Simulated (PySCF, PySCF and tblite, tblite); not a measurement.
# C3H9BO: conformers and averaged spectra

Which conformers does C3H9BO (`COB(C)C`) populate, and what do their averaged NMR parameters look like?

Computed with tblite 0.8.0 (tight binding) and PySCF 2.14.0 (DFT, with response routines of our own); each step states its level. Atoms count from 0 throughout.

## (1) The molecule as given

14 atoms, charge 0, multiplicity 1; geometry from: UFF geometry.

Bonds of the start (Å): B2–C3 1.61, B2–C4 1.59, C0–H5 1.11, C0–H6 1.12, C0–H7 1.11, C0–O1 1.41, C3–H10 1.10, C3–H8 1.10, C3–H9 1.12, C4–H11 1.11, C4–H12 1.11, C4–H13 1.10, O1–B2 1.46.

## (2) GFN2-xTB relaxation, conformer 1

What the job is given:

```
{"job": {"xc": "GFN2-xTB", "basis": "xTB", "kind": "relax"}, "charge": 0, "multiplicity": 1}
C      1.975800     0.157100    -0.303100
O      1.053300     0.277000     0.757500
B     -0.294700     0.032600     0.259200
C     -1.187400     1.264500    -0.260700
C     -0.914700    -1.433700     0.270000
H      1.953400    -0.864400    -0.746100
H      1.777100     0.931900    -1.090300
H      2.996300     0.343300     0.092400
H     -0.605100     2.197800    -0.163700
H     -2.110700     1.330600     0.368000
H     -1.468300     1.093600    -1.315600
H     -0.172300    -2.150800     0.669300
H     -1.183800    -1.725900    -0.763400
H     -1.819600    -1.454000     0.894100
```

The run is started by

```bash
OMP_NUM_THREADS=1 python ens_run.py task.json out
```

The driver reads the study from task.json and runs its stages one after another.

Output:

```text
step      E/eV     max force
  0    -443.68469    1.750
  1    -443.79095    1.105
  2    -443.86324    0.573
  3    -443.87309    0.274
  4    -443.88100    0.203
  5    -443.88705    0.256
  6    -443.89735    0.328
  7    -443.90457    0.202
  8    -443.91062    0.188
  9    -443.91563    0.216
 10    -443.92217    0.326
 11    -443.93146    0.346
 12    -443.94230    0.297
 13    -443.95014    0.201
 14    -443.95561    0.188
 15    -443.96081    0.201
 16    -443.96552    0.184
 17    -443.96998    0.176
 18    -443.97395    0.161
 19    -443.97863    0.195
 20    -443.98591    0.241
 21    -443.99815    0.325
 22    -444.01294    0.450
 23    -444.02517    0.421
 24    -444.03742    0.258
 25    -444.03081    0.410
 26    -444.04719    0.157
 27    -444.04910    0.180
 28    -444.05236    0.218
 29    -444.05536    0.237
 30    -444.06297    0.334
 31    -444.07837    0.701
 32    -444.10045    0.707
 33    -444.14544    0.632
 34    -444.14828    1.063
 35    -444.17699    1.095
 36    -444.21891    0.377
 37    -444.23690    0.380
 38    -444.27868    0.509
 39    -444.29892    0.419
 40    -444.33316    0.448
 41    -444.35256    0.383
 42    -444.38337    0.411
 43    -444.40890    0.440
 44    -444.43625    0.452
 45    -444.46831    0.539
 46    -444.48768    0.710
 47    -444.53313    0.731
 48    -444.56512    0.483
 49    -444.59077    0.210
 50    -444.59544    0.157
 51    -444.60013    0.150
 52    -444.60214    0.108
 53    -444.60342    0.058
 54    -444.60384    0.058
 55    -444.60413    0.057
 56    -444.60437    0.040
 57    -444.60454    0.030
 58    -444.60454    0.030
 59    -444.60458    0.016
 60    -444.60464    0.018
 61    -444.60470    0.028
 62    -444.60483    0.038
 63    -444.60496    0.034
 64    -444.60512    0.039
 65    -444.60529    0.043
 66    -444.60551    0.039
 67    -444.60575    0.042
 68    -444.60593    0.026
 69    -444.60604    0.025
 70    -444.60613    0.026
 71    -444.60623    0.030
 72    -444.60633    0.026
 73    -444.60643    0.023
 74    -444.60653    0.034
 75    -444.60666    0.036
 76    -444.60681    0.031
 77    -444.60696    0.036
 78    -444.60712    0.041
 79    -444.60736    0.066
 80    -444.60774    0.084
 81    -444.60832    0.086
 82    -444.60908    0.102
 83    -444.61006    0.097
 84    -444.61133    0.107
 85    -444.61309    0.156
 86    -444.60749    0.396
 87    -444.61550    0.105
 88    -444.61663    0.083
 89    -444.61679    0.221
 90    -444.61861    0.077
 91    -444.61934    0.073
 92    -444.62071    0.236
 93    -444.62306    0.071
 94    -444.62400    0.063
 95    -444.62487    0.158
 96    -444.62603    0.063
 97    -444.62663    0.055
 98    -444.62811    0.053
 99    -444.62845    0.040
100    -444.62872    0.036
101    -444.62906    0.037
102    -444.62924    0.039
103    -444.62933    0.023
104    -444.62938    0.020
105    -444.62943    0.021
106    -444.62952    0.031
107    -444.62964    0.039
108    -444.62977    0.029
109    -444.62986    0.022
110    -444.62993    0.016
111    -444.62996    0.012
112    -444.62997    0.012
113    -444.62998    0.008
114    -444.62999    0.006
115    -444.63000    0.005
116    -444.63000    0.007
117    -444.63001    0.008
118    -444.63001    0.007
119    -444.63002    0.007
120    -444.63003    0.009
121    -444.63005    0.010
122    -444.63007    0.013
123    -444.63009    0.017
124    -444.63013    0.021
125    -444.63020    0.026
126    -444.63028    0.027
127    -444.63038    0.026
128    -444.63048    0.023
129    -444.63057    0.021
130    -444.63066    0.024
131    -444.63075    0.022
132    -444.63081    0.018
133    -444.63080    0.035
134    -444.63090    0.019
135    -444.63094    0.019
136    -444.63112    0.021
137    -444.63119    0.022
138    -444.63125    0.018
139    -444.63129    0.016
140    -444.63133    0.020
141    -444.63138    0.017
142    -444.63145    0.027
143    -444.63151    0.021
144    -444.63160    0.025
145    -444.63168    0.031
146    -444.63181    0.031
147    -444.63194    0.041
148    -444.63210    0.034
149    -444.63217    0.043
150    -444.63233    0.028
151    -444.63243    0.015
152    -444.63250    0.015
153    -444.63254    0.013
154    -444.63256    0.009
155    -444.63257    0.005
156    -444.63258    0.005
157    -444.63258    0.005
158    -444.63259    0.004
```

Gain 0.948 eV; displacement 0.76 Å root mean square.

## (3) DFT optimisation, start 1: PBE0-D3(BJ)/def2-SVP

What the job is given:

```
{"job": {"kind": "geom", "xc": "PBE0", "basis": "def2-SVP", "d3": "d3bj", "grid": 1, "maxiter": 40}, "charge": 0, "multiplicity": 1}
C      1.994037     0.352027    -0.528039
O      1.018388    -0.585632    -0.146784
B     -0.280083    -0.307084     0.021805
C     -1.019537     0.870552    -0.762727
C     -1.064421    -1.220097     1.060732
H      2.939783    -0.179177    -0.644526
H      1.730287     0.832034    -1.474160
H      2.107231     1.126431     0.235284
H     -0.583459     1.836509    -0.509652
H     -2.081690     0.924336    -0.544379
H     -0.909984     0.757508    -1.840786
H     -0.413020    -1.933417     1.556823
H     -1.853841    -1.779772     0.563220
H     -1.548933    -0.617124     1.825525
```

Output:

```text
step      E/eV     max force
  0     -5971.29027   1.3589
  1     -5971.40834   0.6305
  2     -5971.43687   0.5608
  3     -5971.44379   0.3740
  4     -5971.44456   0.5205
  5     -5971.43072   0.8204
  6     -5971.45637   0.2032
  7     -5971.45935   0.0817
  8     -5971.46018   0.0510
  9     -5971.46070   0.0743
 10     -5971.46136   0.0990
 11     -5971.46179   0.1034
 12     -5971.46221   0.0707
 13     -5971.46197   0.1600
 14     -5971.46261   0.0452
 15     -5971.46281   0.0130
```

Wall time 87 s (1 thread of Arm Neoverse V1, shared host); peak memory 0.44 GiB.

The energy fell by 0.173 eV, and the atoms moved 0.21 Å (root mean square).

## (4) DFT optimisation, start 2: PBE0-D3(BJ)/def2-SVP

What the job is given:

```
{"job": {"kind": "geom", "xc": "PBE0", "basis": "def2-SVP", "d3": "d3bj", "grid": 1, "maxiter": 40}, "charge": 0, "multiplicity": 1}
C      1.967650     0.160181    -0.300494
O      1.058641     0.272625     0.768966
B     -0.303464     0.036416     0.257576
C     -1.186169     1.257160    -0.250418
C     -0.913136    -1.431812     0.264376
H      1.958919    -0.863496    -0.741681
H      1.776915     0.928980    -1.084843
H      2.990607     0.338788     0.089894
H     -0.609576     2.201195    -0.163129
H     -2.106063     1.331907     0.365390
H     -1.464814     1.095630    -1.312129
H     -0.168029    -2.147394     0.669393
H     -1.178197    -1.727109    -0.771727
H     -1.823283    -1.453071     0.898562
```

Output:

```text
step      E/eV     max force
  0     -5970.65494   2.7780
  1     -5970.86969   1.1286
  2     -5970.90286   0.4947
  3     -5970.91516   0.2451
  4     -5970.95070   0.5184
  5     -5971.01445   1.0751
  6     -5971.06064   1.6478
  7     -5971.02090   1.3160
  8     -5971.17103   0.8421
  9     -5971.24243   0.6300
 10     -5971.32606   0.3669
 11     -5971.37847   0.5870
 12     -5971.31824   2.1260
 13     -5971.40997   0.3662
 14     -5971.42183   0.5328
 15     -5971.42573   0.3081
 16     -5971.42868   0.2839
 17     -5971.43047   0.2129
 18     -5971.43140   0.1330
 19     -5971.43183   0.1698
 20     -5971.43312   0.0722
 21     -5971.43404   0.1166
 22     -5971.43523   0.1191
 23     -5971.43673   0.0541
 24     -5971.43484   0.3593
 25     -5971.43868   0.1199
 26     -5971.44095   0.0730
 27     -5971.44108   0.2832
 28     -5971.44284   0.0902
 29     -5971.44387   0.0673
 30     -5971.44398   0.3004
 31     -5971.44647   0.0567
 32     -5971.44755   0.0266
 33     -5971.44094   0.4406
 34     -5971.44848   0.0231
```

Run time: 2.9 min. Hardware: 1 thread of Arm Neoverse V1, shared host; peak memory 0.43 GiB.

Gain 0.794 eV; displacement 0.62 Å root mean square.

## (5) Shieldings, conformer 1: PBE0/pcSseg-1

What the job is given:

```
{"job": {"xc": "PBE0", "basis": "pcSseg-1", "kind": "nmr", "pop": true}, "charge": 0, "multiplicity": 1}
C      1.959373     0.364552    -0.582494
O      1.077869    -0.452140     0.139828
B     -0.269863    -0.265469     0.162424
C     -0.943493     0.905452    -0.660795
C     -1.105604    -1.277791     1.029478
H      2.947748    -0.118012    -0.596138
H      1.632104     0.514247    -1.624942
H      2.066803     1.356365    -0.110583
H     -0.482937     1.882025    -0.433720
H     -2.024968     0.987453    -0.483727
H     -0.795644     0.746223    -1.744017
H     -0.483602    -2.023844     1.543786
H     -1.836844    -1.805833     0.392542
H     -1.706183    -0.736134     1.780694
```

Output:

```text
coarse grid: 11016 points
cycle   1  E = -219.4471456136  dE =  3.007e-01  |g| = 6.475e-01  |ddm| = 2.988e+00
cycle   2  E = -219.3708174332  dE =  7.633e-02  |g| = 9.166e-01  |ddm| = 1.235e+00
cycle   3  E = -219.5336343973  dE = -1.628e-01  |g| = 1.279e-01  |ddm| = 7.918e-01
cycle   4  E = -219.5368297902  dE = -3.195e-03  |g| = 2.675e-02  |ddm| = 9.845e-02
cycle   5  E = -219.5369972682  dE = -1.675e-04  |g| = 3.725e-03  |ddm| = 2.124e-02
cycle   6  E = -219.5369998905  dE = -2.622e-06  |g| = 1.186e-03  |ddm| = 3.078e-03
final grid: 104392 points
cycle   7  E = -219.5739596134  dE = -2.745e-05  |g| = 1.025e-02  |ddm| = 2.073e-02
cycle   8  E = -219.5739383389  dE =  2.127e-05  |g| = 1.495e-02  |ddm| = 1.543e-02
cycle   9  E = -219.5739810791  dE = -4.274e-05  |g| = 1.606e-03  |ddm| = 9.345e-03
cycle  10  E = -219.5739816221  dE = -5.430e-07  |g| = 5.776e-05  |ddm| = 1.248e-03
cycle  11  E = -219.5739816228  dE = -6.964e-10  |g| = 2.926e-05  |ddm| = 9.443e-05
converged SCF energy = -219.5739816228

GIAO shielding tensors (ppm)
atom      isotropic    diamagn.    paramagn.     s11        s22        s33       span
  0 C      130.615     243.969    -113.354    106.019    107.338    178.488     72.468
  1 O      164.224     394.042    -229.817    -31.362    177.496    346.538    377.900
  2 B       46.645     191.518    -144.874     -0.689     45.637     94.986     95.676
  3 C      181.792     255.678     -73.886    172.266    184.887    188.222     15.955
  4 C      175.443     253.812     -78.369    160.241    171.578    194.510     34.269
  5 H       27.424      27.711      -0.287     23.509     25.903     32.861      9.352
  6 H       27.775      29.786      -2.012     24.039     26.756     32.529      8.489
  7 H       27.723      29.271      -1.549     24.295     25.655     33.218      8.923
  8 H       31.058      31.961      -0.903     26.784     29.749     36.641      9.857
  9 H       30.790      31.536      -0.746     26.868     29.520     35.982      9.114
 10 H       31.043      31.546      -0.502     26.936     29.398     36.796      9.860
 11 H       30.907      30.880       0.027     26.772     29.150     36.798     10.026
 12 H       30.784      30.348       0.435     27.471     29.041     35.839      8.368
 13 H       30.776      30.498       0.278     27.380     29.077     35.872      8.492
```

Wall time 18 s (1 thread of Arm Neoverse V1, shared host); peak memory 0.61 GiB.

This run: HOMO -8.08 eV, LUMO 0.67 eV; dipole 1.52 D.

## (6) Single-point energy, conformer 1: PBE0/def2-TZVP

Changed since step 5:

```diff
@@ -1,2 +1,2 @@
-{"job": {"xc": "PBE0", "basis": "pcSseg-1", "kind": "nmr", "pop": true}, "charge": 0, "multiplicity": 1}
+{"job": {"xc": "PBE0", "basis": "def2-TZVP", "kind": "sp"}, "charge": 0, "multiplicity": 1}
 C      1.959373     0.364552    -0.582494
```

Output:

```text
coarse grid: 11016 points
cycle   1  E = -219.5963392367  dE =  2.948e-01  |g| = 6.737e-01  |ddm| = 2.476e+00
cycle   2  E = -219.5043399143  dE =  9.200e-02  |g| = 9.774e-01  |ddm| = 1.360e+00
cycle   3  E = -219.6885401401  dE = -1.842e-01  |g| = 1.360e-01  |ddm| = 9.477e-01
cycle   4  E = -219.6920413507  dE = -3.501e-03  |g| = 3.316e-02  |ddm| = 9.518e-02
cycle   5  E = -219.6922915539  dE = -2.502e-04  |g| = 4.523e-03  |ddm| = 2.296e-02
cycle   6  E = -219.6922955723  dE = -4.018e-06  |g| = 1.415e-03  |ddm| = 4.473e-03
final grid: 104392 points
cycle   7  E = -219.6811887797  dE = -7.345e-05  |g| = 9.762e-03  |ddm| = 6.309e-02
cycle   8  E = -219.6811709750  dE =  1.780e-05  |g| = 1.389e-02  |ddm| = 1.335e-02
cycle   9  E = -219.6812081097  dE = -3.713e-05  |g| = 1.686e-03  |ddm| = 7.578e-03
cycle  10  E = -219.6812086689  dE = -5.592e-07  |g| = 1.640e-04  |ddm| = 1.347e-03
cycle  11  E = -219.6812086749  dE = -6.044e-09  |g| = 3.719e-05  |ddm| = 1.825e-04
cycle  12  E = -219.6812086752  dE = -3.066e-10  |g| = 1.069e-05  |ddm| = 3.316e-05
converged SCF energy = -219.6812086752
```

It took 12 s on 1 thread of Arm Neoverse V1, shared host; peak memory 0.77 GiB.

This run: HOMO -8.06 eV, LUMO 0.63 eV; dipole 1.30 D.

## (7) The ensemble: properties at PBE0/pcSseg-1

What the job is given:

```
{"job": {"study": "conf", "smiles": "COB(C)C", "search": {"seed": 1345, "n_embed": 90, "ff_keep": 14, "window": 4.0, "nmax": 5, "temps": [250, 273.15, 298.15, 323.15, 373.15], "t_ref": 298.15, "order": 0.002, "geom": true}, "level": {"nmr": {"xc": "PBE0", "basis": "pcSseg-1"}, "sp": {"xc": "PBE0", "basis": "def2-TZVP"}}, "kind": "conf"}, "charge": 0, "multiplicity": 1}
C      1.959373     0.364552    -0.582494
O      1.077869    -0.452140     0.139828
B     -0.269863    -0.265469     0.162424
C     -0.943493     0.905452    -0.660795
C     -1.105604    -1.277791     1.029478
H      2.947748    -0.118012    -0.596138
H      1.632104     0.514247    -1.624942
H      2.066803     1.356365    -0.110583
H     -0.482937     1.882025    -0.433720
H     -2.024968     0.987453    -0.483727
H     -0.795644     0.746223    -1.744017
H     -0.483602    -2.023844     1.543786
H     -1.836844    -1.805833     0.392542
H     -1.706183    -0.736134     1.780694
```

Output:

```text
conformer  sym    E(xTB)   E(DFT)   G(298.15 K)  weight  dipole/D
    1     C1      0.000    0.000    0.000   1.0000    1.299

mean shielding (ppm) by class
class atoms           250 K   273.15 K   298.15 K   323.15 K   373.15 K
  0 C  0            130.615    130.615    130.615    130.615    130.615
  1 O  1            164.224    164.224    164.224    164.224    164.224
  2 B  2             46.645     46.645     46.645     46.645     46.645
  3 C  3,4          178.617    178.617    178.617    178.617    178.617
  4 H  5,6,7         27.641     27.641     27.641     27.641     27.641
  5 H  8,9,10        30.893     30.893     30.893     30.893     30.893
```

It took 32 s on 1 thread of Arm Neoverse V1, shared host. This counts the runs that the step sums up.

The search (ETKDG and KDG, UFF, GFN2-xTB) embedded 90 structures, kept 3 distinct ones after the force field and 1 after xTB; 1 was carried on (window 4.0 kcal/mol at the search's own energies). Energies: PBE0/def2-TZVP with D3(BJ).

Conformer by conformer (298 K):

```csv
no.,group,mirror pair,ΔE xTB,ΔE DFT,ΔG,weight (%),μ (D),C0–O1–B2–C3 (°),"A, B, C (GHz)"
1,C1,no,0.00,0.00,0.00,100.0,1.30,1,"7.33, 3.72, 2.59"
```

Energies in kcal/mol. ΔG holds xTB vibrations and rotation, symmetry numbers and mirror pairs.

Shifts against references run at the same level (17O H2O 334.6, 1H TMS 31.27, 11B BF3·OEt2 100.7, 13C TMS 184.4 ppm of shielding), by class of atoms, at 298 K:

```
                 atoms                              environment  average
                    C0                methyl carbon bonded to O     53.8
                C3, C4                methyl carbon bonded to B      5.8
            H5, H6, H7  hydrogen on a methyl carbon bonded to O     3.63
H8, H9, H10 and 3 more  hydrogen on a methyl carbon bonded to B     0.37
                    O1                    oxygen bonded to C, B    170.3
                    B2                   boron bonded to 2 C, O     54.1
```

Effective distances for nuclear Overhauser effects, ⟨r⁻⁶⟩^(−1/6) over all pairs of two classes (Å): H5···H8 3.36.

(Part 1 of 3 ends here.)
